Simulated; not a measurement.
# YS4: one candidate of a structure search, part 2 of 3

Where does this trial cell of YS4 go when cell and atoms are let free?

DFT PBE, scalar-relativistic, plane waves, PAW.

## (3) Rough relaxation on the coarse mesh

Input file input.yaml:

```yaml
crystal:
  lattice:
    - [5.87724789, 0.0, 0.0]
    - [0.0, 3.39323112, 0.0]
    - [-1.95908263, 0.0, 5.73902523]
  atoms:
    - { symbol: "Y", position: [0.5, 0.83333333, 0.0] }
    - { symbol: S, position: [0.83548198, 0.0, 0.50644593] }
    - { symbol: S, position: [0.33548198, 0.5, 0.50644593] }
    - { symbol: S, position: [0.66451802, 0.5, 0.49355407] }
    - { symbol: S, position: [0.16451802, 0.0, 0.49355407] }
basis:
  ecutwfc: 420
kpoints:
  mp_grid: { grid: [4, 6, 4] }
hamiltonian:
  xc: pbe
scf:
  occupations: { method: gaussian, width: 0.1 }
  lower_state_search: "off"
output:
  forces: true
  stress: true
  eigenvalues: true
relax:
  adjacent_minimum: "off"
  f_tol: 0.04
  max_steps: 70
  cell: { stress_tol: 0.4 }
```

Command:

```console
dft run input.yaml --threads 1 --pin off --max-ram 2560MiB --backend cpu --events-out ev --progress --plain --runs-dir out
```

The program printed:

```text
Warning: RAYON_NUM_THREADS=1 ignored (pool sized by the plan → 1); use --threads N
Engine: dft, aarch64-unknown-linux-gnu
Pseudopotentials: kind: paw
Pseudopotential: Y, paw, valence charge 11, recommended cutoff 420 eV (normal), Y.paw
Pseudopotential: S, paw, valence charge 6, recommended cutoff 420 eV (normal), S.paw
Functional definition: PBE
  parameter kappa = 0.804
  parameter beta = 0.06672455060314922
  exchange = pbe_x(kappa = kappa, mu = beta*pi^2/3)
  correlation = pbe_c(beta = beta)
Crystal: 5 atoms, lattice volume = 114.453 Å³
Basis set: ecut = 420 eV, 2233 PW (Γ), exchange–correlation on 80×48×90 points (8 copies of the dense FFT grid, shifted against one another)
Bands: 23, of which v1, the nominal top of the filled ones, is band 18 counted from 1 (17 counted from 0)
Symmetry: 2 space group operations
Space group: P2 (ITA 3), of the structure as read, at distance tolerance 4.9e-5 Å
k-points: 40 of 96 (time reversal used)
Non-local potential: Y, projectors of the file, l = 0: 3, l = 1: 2, l = 2: 2, l = 3: 1
Non-local potential: S, projectors of the file, l = 0: 2, l = 1: 2, l = 2: 2
PAW form: soft (Blöchl's): semilocal exchange-correlation on the pseudo side does not see the compensation charge
PAW one-centre angular grid: Y, 590 points (default); XC on 64 Gauss nodes
PAW one-centre angular grid: S, 110 points (default); XC on 64 Gauss nodes
Initial density: superposition of atomic densities (neutral atoms: chi_scale 0, normalization atom), corrected by the library's trained network
Initial wavefunctions: pseudopotential atomic-orbital guess
Functional: x = pbe(κ = 0.804, μ = 0.2195149727645171), c = pbe(β = 0.06672455060314922)
SCF iter   1: F=—  HF=-7448.787119 eV  |F-HF|=—  |Δ(HF+E_count)|=         —  Δρ=7.29e-3  dr2=1.53e-1  ethr=1.77e-3  ⟨swp⟩=6.5  Hψ=4865  notcnv=0
preconditioner: auto → LDOS  [metal: Δε(μ)=0.023 eV  Ē_g=7.858 eV  σ=0.100 eV  W_gap=0.13  n_scr=24 (ndim 8)  ℏωp=16.7 eV  f_vac=0.063  D(μ)=3.55/eV (n_scr^D=30)  β→1.0]
SCF iter   2: F=—  HF=-7448.765537 eV  |F-HF|=—  |Δ(HF+E_count)|=   2.16e-2  Δρ=3.47e-3  dr2=1.56e-2  ethr=4.37e-4  ⟨swp⟩=2.9  Hψ=2118  notcnv=0  defer=22
SCF iter   3: F=—  HF=-7448.764409 eV  |F-HF|=—  |Δ(HF+E_count)|=   1.13e-3  Δρ=1.34e-3  dr2=3.84e-3  ethr=4.46e-5  ⟨swp⟩=2.0  Hψ=1569  notcnv=0  defer=22
SCF iter   4: F=—  HF=-7448.764233 eV  |F-HF|=—  |Δ(HF+E_count)|=   1.76e-4  Δρ=5.60e-4  dr2=8.87e-4  ethr=1.10e-5  ⟨swp⟩=2.0  Hψ=1354  notcnv=0  defer=22
SCF iter   5: F=—  HF=-7448.764283 eV  |F-HF|=—  |Δ(HF+E_count)|=   5.04e-5  Δρ=2.11e-4  dr2=1.00e-4  ethr=2.53e-6  ⟨swp⟩=2.1  Hψ=1277  notcnv=0  defer=22
SCF iter   6: F=—  HF=-7448.764311 eV  |F-HF|=—  |Δ(HF+E_count)|=   2.77e-5  Δρ=9.61e-5  dr2=2.04e-5  ethr=2.86e-7  ⟨swp⟩=2.1  Hψ=1326  notcnv=0  defer=22
SCF iter   7: F=—  HF=-7448.764347 eV  |F-HF|=—  |Δ(HF+E_count)|=   3.63e-5  Δρ=2.87e-5  dr2=1.15e-6  ethr=5.82e-8  ⟨swp⟩=2.0  Hψ=1300  notcnv=0  defer=22
SCF iter   8: F=—  HF=-7448.764349 eV  |F-HF|=—  |Δ(HF+E_count)|=   1.36e-6  Δρ=1.14e-5  dr2=2.43e-7  ethr=3.30e-9  ⟨swp⟩=2.0  Hψ=1513  notcnv=0  defer=22
SCF iter   9: F=-7448.764349 eV  HF=-7448.764349 eV  |F-HF|=2.87e-9  |Δ(HF+E_count)|=   7.99e-8  Δρ=4.09e-6  dr2=3.48e-8  ethr=2.86e-10  ⟨swp⟩=7.8  Hψ=4342  notcnv=0
SCF 1 converged in 9 iterations: F = -7448.764349 eV  dr2 = 3.48e-8
relax step   1: F+E_penalty+E_count = -7448.76434873 eV  Δ(F+E_penalty+E_count) = +0.000e0 eV  max|allowed force component| = 1.356e0 eV/Å  Δτ_max = 0.0000 Å  P = +27.120 GPa  Ω = 114.453 Å³  (9 SCF iters, dr2 threshold 1.00e-7 eV, accepted)
[... from here on, the SCF cycles and remarks between the steps are left out ...]
relax step   2: F+E_penalty+E_count = -7451.50468274 eV  Δ(F+E_penalty+E_count) = -2.740e0 eV  max|allowed force component| = 1.531e0 eV/Å  Δτ_max = 0.0489 Å  P = +16.234 GPa  Ω = 123.385 Å³  energy of the carried Pulay correction = -7.532e-4 eV  (9 SCF iters, dr2 threshold 5.00e-7 eV, accepted)
relax step   3: F+E_penalty+E_count = -7453.71704599 eV  Δ(F+E_penalty+E_count) = -2.212e0 eV  max|allowed force component| = 1.529e0 eV/Å  Δτ_max = 0.1211 Å  P = +10.089 GPa  Ω = 130.262 Å³  energy of the carried Pulay correction = -1.296e-3 eV  (8 SCF iters, dr2 threshold 5.00e-7 eV, accepted)
relax step   4: F+E_penalty+E_count = -7455.36113242 eV  Δ(F+E_penalty+E_count) = -1.644e0 eV  max|allowed force component| = 1.012e0 eV/Å  Δτ_max = 0.1657 Å  P = +6.876 GPa  Ω = 135.755 Å³  energy of the carried Pulay correction = -1.708e-3 eV  (8 SCF iters, dr2 threshold 5.00e-7 eV, accepted)
relax step   5: F+E_penalty+E_count = -7456.70215720 eV  Δ(F+E_penalty+E_count) = -1.341e0 eV  max|allowed force component| = 7.023e-1 eV/Å  Δτ_max = 0.1955 Å  P = +4.788 GPa  Ω = 140.472 Å³  energy of the carried Pulay correction = -2.048e-3 eV  (7 SCF iters, dr2 threshold 5.00e-7 eV, accepted)
relax step   6: F+E_penalty+E_count = -7457.33329684 eV  Δ(F+E_penalty+E_count) = -6.311e-1 eV  max|allowed force component| = 5.992e-1 eV/Å  Δτ_max = 0.1769 Å  P = +3.379 GPa  Ω = 146.273 Å³  energy of the carried Pulay correction = -2.449e-3 eV  (7 SCF iters, dr2 threshold 5.00e-7 eV, accepted)
relax step   7: F+E_penalty+E_count = -7457.70261813 eV  Δ(F+E_penalty+E_count) = -3.693e-1 eV  max|allowed force component| = 1.028e0 eV/Å  Δτ_max = 0.1744 Å  P = +0.303 GPa  Ω = 152.712 Å³  energy of the carried Pulay correction = -2.875e-3 eV  (8 SCF iters, dr2 threshold 5.00e-7 eV, accepted)
relax step   8: F+E_penalty+E_count = -7458.24332638 eV  Δ(F+E_penalty+E_count) = -5.407e-1 eV  max|allowed force component| = 1.135e0 eV/Å  Δτ_max = 0.1329 Å  P = -2.373 GPa  Ω = 161.064 Å³  energy of the carried Pulay correction = -3.398e-3 eV  (8 SCF iters, dr2 threshold 5.00e-7 eV, accepted)
relax step   9: F+E_penalty+E_count = -7458.45498347 eV  Δ(F+E_penalty+E_count) = -2.117e-1 eV  max|allowed force component| = 6.800e-1 eV/Å  Δτ_max = 0.1977 Å  P = -4.128 GPa  Ω = 166.904 Å³  energy of the carried Pulay correction = -3.745e-3 eV  (7 SCF iters, dr2 threshold 5.00e-7 eV, accepted)
relax step  10: F+E_penalty+E_count = -7458.54000201 eV  Δ(F+E_penalty+E_count) = -8.502e-2 eV  max|allowed force component| = 5.622e-1 eV/Å  Δτ_max = 0.1538 Å  P = -1.475 GPa  Ω = 161.211 Å³  energy of the carried Pulay correction = -3.407e-3 eV  (8 SCF iters, dr2 threshold 5.00e-7 eV, accepted)
relax step  11: F+E_penalty+E_count = -7458.70185996 eV  Δ(F+E_penalty+E_count) = -1.619e-1 eV  max|allowed force component| = 3.523e-1 eV/Å  Δτ_max = 0.1746 Å  P = -1.401 GPa  Ω = 154.709 Å³  energy of the carried Pulay correction = -3.003e-3 eV  (7 SCF iters, dr2 threshold 5.00e-7 eV, accepted)
relax step  12: F+E_penalty+E_count = -7458.87001769 eV  Δ(F+E_penalty+E_count) = -1.682e-1 eV  max|allowed force component| = 1.979e-1 eV/Å  Δτ_max = 0.1950 Å  P = -0.090 GPa  Ω = 144.096 Å³  energy of the carried Pulay correction = -2.301e-3 eV  (7 SCF iters, dr2 threshold 5.00e-7 eV, accepted)
relax step  13: F+E_penalty+E_count = -7459.10100557 eV  Δ(F+E_penalty+E_count) = -2.310e-1 eV  max|allowed force component| = 3.763e-1 eV/Å  Δτ_max = 0.1727 Å  P = +0.405 GPa  Ω = 136.129 Å³  energy of the carried Pulay correction = -1.735e-3 eV  (7 SCF iters, dr2 threshold 5.00e-7 eV, accepted)
relax step  14: F+E_penalty+E_count = -7459.32412139 eV  Δ(F+E_penalty+E_count) = -2.231e-1 eV  max|allowed force component| = 4.108e-1 eV/Å  Δτ_max = 0.1403 Å  P = +0.941 GPa  Ω = 129.935 Å³  energy of the carried Pulay correction = -1.271e-3 eV  (8 SCF iters, dr2 threshold 5.00e-7 eV, accepted)
relax step  15: F+E_penalty+E_count = -7459.58373862 eV  Δ(F+E_penalty+E_count) = -2.596e-1 eV  max|allowed force component| = 2.952e-1 eV/Å  Δτ_max = 0.0912 Å  P = +0.601 GPa  Ω = 127.123 Å³  energy of the carried Pulay correction = -1.052e-3 eV  (8 SCF iters, dr2 threshold 5.00e-7 eV, accepted)
relax step  16: F+E_penalty+E_count = -7459.82581214 eV  Δ(F+E_penalty+E_count) = -2.421e-1 eV  max|allowed force component| = 1.633e-1 eV/Å  Δτ_max = 0.0750 Å  P = +0.856 GPa  Ω = 124.127 Å³  energy of the carried Pulay correction = -8.132e-4 eV  (8 SCF iters, dr2 threshold 5.00e-7 eV, accepted)
relax step  17: F+E_penalty+E_count = -7459.99018766 eV  Δ(F+E_penalty+E_count) = -1.644e-1 eV  max|allowed force component| = 2.785e-1 eV/Å  Δτ_max = 0.1235 Å  P = +0.312 GPa  Ω = 122.317 Å³  energy of the carried Pulay correction = -6.661e-4 eV  (8 SCF iters, dr2 threshold 5.00e-7 eV, accepted)
relax step  18: F+E_penalty+E_count = -7460.05834704 eV  Δ(F+E_penalty+E_count) = -6.816e-2 eV  max|allowed force component| = 5.957e-1 eV/Å  Δτ_max = 0.0778 Å  P = -2.128 GPa  Ω = 127.165 Å³  energy of the carried Pulay correction = -1.055e-3 eV  (8 SCF iters, dr2 threshold 5.00e-7 eV, accepted)
relax step  19: F+E_penalty+E_count = -7460.15162732 eV  Δ(F+E_penalty+E_count) = -9.328e-2 eV  max|allowed force component| = 5.742e-1 eV/Å  Δτ_max = 0.1317 Å  P = -2.490 GPa  Ω = 127.793 Å³  energy of the carried Pulay correction = -1.104e-3 eV  (7 SCF iters, dr2 threshold 5.00e-7 eV, accepted)
relax step  20: F+E_penalty+E_count = -7460.29773422 eV  Δ(F+E_penalty+E_count) = -1.461e-1 eV  max|allowed force component| = 4.866e-1 eV/Å  Δτ_max = 0.1977 Å  P = -2.439 GPa  Ω = 130.291 Å³  energy of the carried Pulay correction = -1.298e-3 eV  (8 SCF iters, dr2 threshold 5.00e-7 eV, accepted)
relax step  21: F+E_penalty+E_count = -7460.46842605 eV  Δ(F+E_penalty+E_count) = -1.707e-1 eV  max|allowed force component| = 3.230e-1 eV/Å  Δτ_max = 0.1957 Å  P = +0.432 GPa  Ω = 127.671 Å³  energy of the carried Pulay correction = -1.095e-3 eV  (7 SCF iters, dr2 threshold 5.00e-7 eV, accepted)
relax step  22: F+E_penalty+E_count = -7460.54762888 eV  Δ(F+E_penalty+E_count) = -7.920e-2 eV  max|allowed force component| = 2.157e-1 eV/Å  Δτ_max = 0.2000 Å  P = +0.407 GPa  Ω = 127.937 Å³  energy of the carried Pulay correction = -1.116e-3 eV  (7 SCF iters, dr2 threshold 5.00e-7 eV, accepted)
relax step  23: F+E_penalty+E_count = -7460.62191784 eV  Δ(F+E_penalty+E_count) = -7.429e-2 eV  max|allowed force component| = 9.909e-2 eV/Å  Δτ_max = 0.1947 Å  P = -0.138 GPa  Ω = 127.701 Å³  energy of the carried Pulay correction = -1.097e-3 eV  (7 SCF iters, dr2 threshold 5.00e-7 eV, accepted)
relax step  24: F+E_penalty+E_count = -7460.64498971 eV  Δ(F+E_penalty+E_count) = -2.307e-2 eV  max|allowed force component| = 1.428e-1 eV/Å  Δτ_max = 0.1281 Å  P = -0.990 GPa  Ω = 128.033 Å³  energy of the carried Pulay correction = -1.123e-3 eV  (7 SCF iters, dr2 threshold 5.00e-7 eV, accepted)
relax step  25: F+E_penalty+E_count = -7460.65232584 eV  Δ(F+E_penalty+E_count) = -7.336e-3 eV  max|allowed force component| = 2.228e-1 eV/Å  Δτ_max = 0.0629 Å  P = +0.022 GPa  Ω = 125.171 Å³  energy of the carried Pulay correction = -8.970e-4 eV  (6 SCF iters, dr2 threshold 5.00e-7 eV, accepted)
relax step  26: F+E_penalty+E_count = -7460.66306459 eV  Δ(F+E_penalty+E_count) = -1.074e-2 eV  max|allowed force component| = 6.571e-2 eV/Å  Δτ_max = 0.0530 Å  P = +0.060 GPa  Ω = 124.867 Å³  energy of the carried Pulay correction = -8.727e-4 eV  (6 SCF iters, dr2 threshold 5.00e-7 eV, accepted)
relax step  27: F+E_penalty+E_count = -7460.66491534 eV  Δ(F+E_penalty+E_count) = -1.851e-3 eV  max|allowed force component| = 8.319e-3 eV/Å  Δτ_max = 0.0631 Å  P = -0.077 GPa  Ω = 126.175 Å³  energy of the carried Pulay correction = -9.770e-4 eV  (6 SCF iters, dr2 threshold 2.70e-7 eV, accepted)
relax step  28: F+E_penalty+E_count = -7460.66528516 eV  Δ(F+E_penalty+E_count) = -3.698e-4 eV  max|allowed force component| = 1.463e-2 eV/Å  Δτ_max = 0.0431 Å  P = -0.044 GPa  Ω = 126.359 Å³  energy of the carried Pulay correction = -9.916e-4 eV  (7 SCF iters, accepted)
relax step  29: F+E_penalty+E_count = -7460.90681412 eV  Δ(F+E_penalty+E_count) = -2.415e-1 eV  max|allowed force component| = 5.142e-2 eV/Å  Δτ_max = 0.0000 Å  P = +1.526 GPa  Ω = 126.359 Å³  stress off target by 3.78e0 GPa  SCF on the basis re-selected at this cell (its energy is not comparable with the rows above)  (7 SCF iters)
relax step  30: F+E_penalty+E_count = -7460.98241880 eV  Δ(F+E_penalty+E_count) = -7.560e-2 eV  max|allowed force component| = 4.686e-2 eV/Å  Δτ_max = 0.0880 Å  P = +0.546 GPa  Ω = 133.289 Å³  energy of the carried Pulay correction = -2.552e-4 eV  (6 SCF iters, dr2 threshold 5.00e-7 eV, accepted)
relax step  31: F+E_penalty+E_count = -7461.01800648 eV  Δ(F+E_penalty+E_count) = -3.559e-2 eV  max|allowed force component| = 1.099e-1 eV/Å  Δτ_max = 0.0905 Å  P = +0.291 GPa  Ω = 138.142 Å³  energy of the carried Pulay correction = -5.421e-4 eV  (6 SCF iters, dr2 threshold 5.00e-7 eV, accepted)
relax step  32: F+E_penalty+E_count = -7461.03590199 eV  Δ(F+E_penalty+E_count) = -1.790e-2 eV  max|allowed force component| = 6.011e-2 eV/Å  Δτ_max = 0.0563 Å  P = +0.355 GPa  Ω = 142.549 Å³  energy of the carried Pulay correction = -8.066e-4 eV  (6 SCF iters, dr2 threshold 5.00e-7 eV, accepted)
relax step  33: F+E_penalty+E_count = -7461.01246563 eV  Δ(F+E_penalty+E_count) = +2.344e-2 eV  max|allowed force component| = 1.241e-1 eV/Å  Δτ_max = 0.1158 Å  P = -0.157 GPa  Ω = 150.692 Å³  energy of the carried Pulay correction = -1.246e-3 eV  (7 SCF iters, dr2 threshold 5.00e-7 eV, rejected (line search))
relax step  34: F+E_penalty+E_count = -7461.03646636 eV  Δ(F+E_penalty+E_count) = -5.644e-4 eV  max|allowed force component| = 9.281e-2 eV/Å  Δτ_max = 0.0278 Å  P = -0.425 GPa  Ω = 145.432 Å³  energy of the carried Pulay correction = -9.695e-4 eV  (9 SCF iters, accepted)
relax step  35: F+E_penalty+E_count = -7461.04204369 eV  Δ(F+E_penalty+E_count) = -5.577e-3 eV  max|allowed force component| = 6.287e-3 eV/Å  Δτ_max = 0.0291 Å  P = -0.015 GPa  Ω = 147.262 Å³  energy of the carried Pulay correction = -1.071e-3 eV  (6 SCF iters, dr2 threshold 5.00e-7 eV, accepted)
relax step  36: F+E_penalty+E_count = -7461.04272916 eV  Δ(F+E_penalty+E_count) = -6.855e-4 eV  max|allowed force component| = 2.828e-2 eV/Å  Δτ_max = 0.0218 Å  P = +0.070 GPa  Ω = 148.209 Å³  energy of the carried Pulay correction = -1.125e-3 eV  (7 SCF iters, accepted)
relax step  37: F+E_penalty+E_count = -7461.04728391 eV  Δ(F+E_penalty+E_count) = -4.555e-3 eV  max|allowed force component| = 2.502e-2 eV/Å  Δτ_max = 0.0000 Å  P = +0.111 GPa  Ω = 148.209 Å³  stress off target by 2.48e-1 GPa  SCF on the basis re-selected at this cell (its energy is not comparable with the rows above)  (5 SCF iters)
basis re-selected at this cell: Δ(F+E_penalty+E_count) = -4.555e-3 eV, ΔP = +0.041 GPa vs the last step (what re-selecting the basis moved, of the pressure what is left beyond the Pulay correction that the steps carried, after the strain that the cell walked since its last selection, with what the two solves' SCF thresholds leave and, on support functions, any second-order correction that the steps lacked; it is no measure of the basis error at this ecutwfc). The dense FFT grid was sized anew with the basis: this SCF ran on 45×40×27 points, the steps before it on 45×36×27, so part of this shift can come from that change (see relax.cell in the input reference). This SCF's stress stands 2.48e-1 GPa from its target on what of the cell is left free (relax.cell.stress_tol is 4.00e-1 GPa) and its largest allowed force component is 2.50e-2 eV/Å (relax.f_tol is 4.00e-2 eV/Å): within both
SCF converged after 5 iterations
Free energy (F): -7461.047284 eV
Harris-Foulkes:  -7461.047284 eV  (|F-HF|=1.76e-10)
Internal energy: -7461.035110 eV  (E = F + TS)
E sigma→0 (E₀):  -7461.041197 eV
Entropy (-TS):   -0.012174 eV (-2.435 meV/atom)
Fermi energy:    4.068683 eV
--- Per-component energies (eV) ---
  E_band       = -242.668244
  E_kinetic    = 730.286136
  E_local      = -1856.104036  (includes V_loc(G=0)·N_el)
  E_nonlocal   = 164.368046
  E_hartree    = 669.545696
  E_xc         = -560.947042
  E_vxc        = -547.445739  (∫ρ·V_xc dr)
  E_paw        = -5226.312150  (= ΣΔE_a)
  E_vpaw       = -72.864173  (= ΣTr[D̂ρ^β])
  E_aug_tail   = 0.000010  (compensation charges beyond the density's cutoff)
  E_ewald      = -1381.871770
  E_smearing   = -0.012174  (= −TS)
  E_closure    = 0.000000  (closes the sum)
  Σ components = -7461.047284   (vs F -7461.047284, Δ=0.00e0)
--- Forces (eV/Å), atoms counted from 1 ---
  atom   1  Y      0.00000000     0.00056408     0.00000000
  atom   2  S      0.00458959     0.02473980     0.00052001
  atom   3  S     -0.00389394    -0.02502170    -0.00313781
  atom   4  S      0.00389394    -0.02502170     0.00313781
  atom   5  S     -0.00458959     0.02473980    -0.00052001
  max |Σ_I F_I| component: 2.67e-7 eV/Å
--- Stress (GPa, compression-positive) ---
        0.050673       0.000000       0.035590
        0.000000       0.248373      -0.000000
        0.035590      -0.000000       0.033571
  P = ⅓ Tr σ = 0.1109 GPa (1.109 kbar)
--- Band table (eV; the first three rows and the last of 40) ---
  k-point 0: bands = ["-38.5896", "-18.7152", "-18.5992", "-18.5766", "-11.3865", "-10.5917", "-6.7611", "-6.2910", "-1.6644", "-1.4950", "-0.7884", "0.0871", "0.7850", "1.9996", "2.0284", "2.7842", "3.9727", "4.3904", "5.4619", "6.5814", "7.4186", "7.8188", "7.9302"]
  k-point 1: bands = ["-38.5855", "-18.7031", "-18.6791", "-18.5858", "-11.1404", "-10.7053", "-6.7725", "-6.1835", "-1.3607", "-1.2637", "-0.7717", "-0.2690", "0.1259", "1.6288", "1.8810", "2.7813", "2.8280", "4.7494", "6.0448", "6.6453", "7.5065", "7.9741", "8.3788"]
  k-point 2: bands = ["-38.5814", "-18.8238", "-18.6423", "-18.5724", "-10.8904", "-10.8192", "-6.7857", "-6.0687", "-1.1843", "-1.1306", "-0.7752", "-0.6573", "0.1632", "1.5081", "1.5304", "2.0703", "2.4864", "4.9221", "5.6807", "7.4766", "7.4944", "8.3230", "9.0155"]
  k-point 39: bands = ["-38.5814", "-18.8225", "-18.6423", "-18.5734", "-10.9916", "-10.6107", "-6.8474", "-6.6522", "-0.7396", "-0.2965", "-0.1056", "-0.0706", "0.4058", "0.6482", "1.5729", "2.2460", "2.2800", "3.1761", "5.7370", "6.0261", "6.6244", "7.7401", "8.4998"]
--- Relaxed structure (35 steps of the walk, 34 accepted, 2 SCFs on fresh bases) ---
  F+E_penalty+E_count = -7461.04728391 eV   max|allowed force component| = 2.502e-2 eV/Å   (the final SCF, on the basis selected at the relaxed cell)
  cell:  # Å, volume = 148.2093 Å³
    - [6.515210016964433, 0.0, 1.323555313934148]
    - [0.0, 5.6298077769025285, 0.0]
    - [-0.8793090799966885, 0.0, 3.862040859573905]
  atoms:
    - { symbol: Y, position: [0.5, 0.7666280284887513, -2.7755575615628914e-17] }
    - { symbol: S, position: [0.7523838361452198, -0.04965344917145548, 0.5093442341079759] }
    - { symbol: S, position: [0.24758624781196573, 0.5830060999270797, 0.4910809005095716] }
    - { symbol: S, position: [0.7524137521880345, 0.5830060999270797, 0.5089190994904282] }
    - { symbol: S, position: [0.24761616385478025, -0.04965344917145548, 0.49065576589202403] }
```

Wall time 14 min (1 thread of Arm Neoverse N1, shared host); peak memory 0.43 GiB.

Relaxation path:

| step | energy from step 1 (eV/cell) | largest force component (eV/Å) | pressure (GPa) | volume (Å³) |
| --- | --- | --- | --- | --- |
| 1 | 0.0000 | 1.3559 | 27.12 | 114.45 |
| 2 | -2.7403 | 1.5311 | 16.23 | 123.39 |
| 3 | -4.9527 | 1.5291 | 10.09 | 130.26 |
| 4 | -6.5968 | 1.0121 | 6.88 | 135.75 |
| 5 | -7.9378 | 0.7023 | 4.79 | 140.47 |
| 6 | -8.5689 | 0.5992 | 3.38 | 146.27 |
| 7 | -8.9383 | 1.0277 | 0.30 | 152.71 |
| 8 | -9.4790 | 1.1347 | -2.37 | 161.06 |
| 9 | -9.6906 | 0.6800 | -4.13 | 166.90 |
| 10 | -9.7757 | 0.5622 | -1.48 | 161.21 |
| 11 | -9.9375 | 0.3523 | -1.40 | 154.71 |
| 12 | -10.1057 | 0.1979 | -0.09 | 144.10 |
| 13 | -10.3367 | 0.3763 | 0.41 | 136.13 |
| 14 | -10.5598 | 0.4108 | 0.94 | 129.94 |
| 15 | -10.8194 | 0.2952 | 0.60 | 127.12 |
| 16 | -11.0615 | 0.1633 | 0.86 | 124.13 |
| 17 | -11.2258 | 0.2785 | 0.31 | 122.32 |
| 18 | -11.2940 | 0.5958 | -2.13 | 127.16 |
| 19 | -11.3873 | 0.5742 | -2.49 | 127.79 |
| 20 | -11.5334 | 0.4866 | -2.44 | 130.29 |
| 21 | -11.7041 | 0.3230 | 0.43 | 127.67 |
| 22 | -11.7833 | 0.2157 | 0.41 | 127.94 |
| 23 | -11.8576 | 0.0991 | -0.14 | 127.70 |
| 24 | -11.8806 | 0.1428 | -0.99 | 128.03 |
| 25 | -11.8880 | 0.2228 | 0.02 | 125.17 |
| 26 | -11.8987 | 0.0657 | 0.06 | 124.87 |
| 27 | -11.9006 | 0.0083 | -0.08 | 126.18 |
| 28 | -11.9009 | 0.0146 | -0.04 | 126.36 |
| 29 | -12.1425 | 0.0514 | 1.53 | 126.36 |
| 30 | -12.2181 | 0.0469 | 0.55 | 133.29 |
| 31 | -12.2537 | 0.1099 | 0.29 | 138.14 |
| 32 | -12.2716 | 0.0601 | 0.35 | 142.55 |
| 33 | -12.2481 | 0.1241 | -0.16 | 150.69 |
| 34 | -12.2721 | 0.0928 | -0.43 | 145.43 |
| 35 | -12.2777 | 0.0063 | -0.01 | 147.26 |
| 36 | -12.2784 | 0.0283 | 0.07 | 148.21 |
| 37 | -12.2829 | 0.0250 | 0.11 | 148.21 |

Step 1 is the start. Steps 29, 37 each repeat the geometry before them on a plane-wave basis chosen anew, so the energy can jump there without any move. Step 33 was tried and not accepted.

|  | before | after | change |
| --- | --- | --- | --- |
| a (Å) | 5.877 | 6.648 | +13.1 % |
| b (Å) | 3.393 | 5.630 | +65.9 % |
| c (Å) | 6.064 | 3.961 | -34.7 % |
| β (°) | 108.85 | 91.34 | -16.1 % |
| volume (Å³/atom) | 22.89 | 29.64 | +29.5 % |
| shortest distance (Å) | 1.960 | 2.068 | +5.5 % |
| space group (0.01 Å) | P2 | P2/m | changed |

The end holds layers, chains or molecules that no bond joins, and this functional has no dispersion term, so the space between them comes out too large.

The run keeps the 2 symmetry operations of the start, so it could not have lowered the symmetry.

(Part 2 of 3 ends here.)
